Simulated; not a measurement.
# NiSn: magnetic states

Aim, for NiSn: relax the cell, then find which magnetic order is lowest.

Method: DFT PBE, scalar-relativistic, plane waves, PAW.

## Step 1: Starting point

Symmetry: R-3m, No. 166, trigonal system. The conventional cell has a = 2.856 Å, b = 2.856 Å, c = 13.991 Å, α = 90.00°, β = 90.00°, γ = 120.00°. Ni (site symmetry -3m) is surrounded by 6 Sn at 2.86 Å and 6 Ni at 2.86 Å. Sn (site symmetry -3m) is surrounded by 6 Ni at 2.86 Å and 6 Sn at 2.86 Å.

Coordinates:

```cif
data_structure
_symmetry_space_group_name_H-M 'P 1'
_symmetry_Int_Tables_number 1
_cell_length_a 4.9466
_cell_length_b 4.9466
_cell_length_c 4.9466
_cell_angle_alpha 33.557
_cell_angle_beta 33.557
_cell_angle_gamma 33.557
_cell_volume 32.94
loop_
_atom_site_label
_atom_site_type_symbol
_atom_site_fract_x
_atom_site_fract_y
_atom_site_fract_z
_atom_site_occupancy
Ni1 Ni 0.00000 0.00000 0.00000 1
Sn1 Sn 0.50000 0.50000 0.50000 1
```

This is a hypothetical structure, made by putting the elements on a prototype's sites.

## Step 2: Probe: one point at the start

Input file input.yaml:

```yaml
crystal:
  lattice:
    - [2.0194551066, 2.0194551066, 4.0389102132]
    - [2.0194551066, 4.0389102132, 2.0194551066]
    - [4.0389102132, 2.0194551066, 2.0194551066]
  atoms:
    - { symbol: Ni, position: [0.0, 0.0, 0.0], spin: 1.0 }
    - { symbol: Sn, position: [0.5, 0.5, 0.5] }
basis:
  ecutwfc: 420
kpoints:
  mp_grid: { grid: [6, 6, 6] }
hamiltonian:
  xc: pbe
scf:
  occupations: { method: gaussian, width: 0.1 }
  lower_state_search: "off"
output:
  forces: true
  stress: true
  eigenvalues: true
  populations: true
magnetization:
  spin_polarized: true
```

Command:

```
dft run input.yaml --threads 1 --pin off --max-ram 2560MiB --backend cpu --events-out ev --progress --plain --runs-dir out
```

The program printed (excerpt; [...] marks lines left out):

```text
[...]
SCF converged after 18 iterations
Magnetization: 0.0000 μB (16.0000 up, 16.0000 down)
Absolute magnetization: 0.0000 μB (∫|ρ↑−ρ↓|, with the PAW one-centre terms)
Spin contamination: 0.0000 ħ² per cell (⟨S²⟩ above its minimum at these occupations)
Per-site moments (μB) at R_I (Å): [(4.162040561263109e-6, 1.178075580147396), (2.4881135790812156e-7, 1.178075580147396)]
Free energy (F): -11863.161665 eV
[...]
E sigma→0 (E₀):  -11863.158279 eV
Entropy (-TS):   -0.006771 eV (-3.386 meV/atom)
Fermi energy:    15.334262 eV
[...]
--- Forces (eV/Å), atoms counted from 1 ---
  atom   1  Ni    -0.00000000     0.00000000     0.00000000
  atom   2  Sn     0.00000000     0.00000000     0.00000000
[...]
--- Stress (GPa, compression-positive) ---
        7.771308     -11.664452     -11.664452
      -11.664452       7.771308     -11.664452
      -11.664452     -11.664452       7.771308
  P = ⅓ Tr σ = 7.7713 GPa (77.713 kbar)
--- Band table (eV; the first three rows and the last of 64) ---
  k-point 0 ↑: bands = ["-87.1958", "-47.7392", "-47.5361", "-47.5361", "-6.5222", "-6.5222", "-6.5056", "-6.0423", "-6.0423", "2.8225", "11.2623", "11.9738", "14.2094", "14.2094", "14.5854", "14.5854", "15.4565", "27.5284", "27.6299", "27.6299", "30.7994"]
[...]
--- Löwdin populations: 2 sites ---
  site symbol       q [e]    m [muB]
     0     Ni     17.6234     0.0000
     1     Sn     14.1417     0.0000
  spilling = 0.007341 (of n_electrons = 32.000000)
```

It took 3.2 s on 1 thread of Intel Xeon 6975P-C (Granite Rapids), shared host; peak memory 0.36 GiB.

By site:

```tsv
atom	Löwdin electrons
Ni1	17.62
Sn2	14.14
```

The Löwdin counts miss 0.23 of the 32 electrons, which the atomic orbitals do not span, so they are no charges.

From the probe: pressure 7.8 GPa, largest force 0.00 eV/Å, gap on this mesh none (metal). By this gap the next run takes a mesh of 18×18×18.

(Part 1 of 3 ends here.)
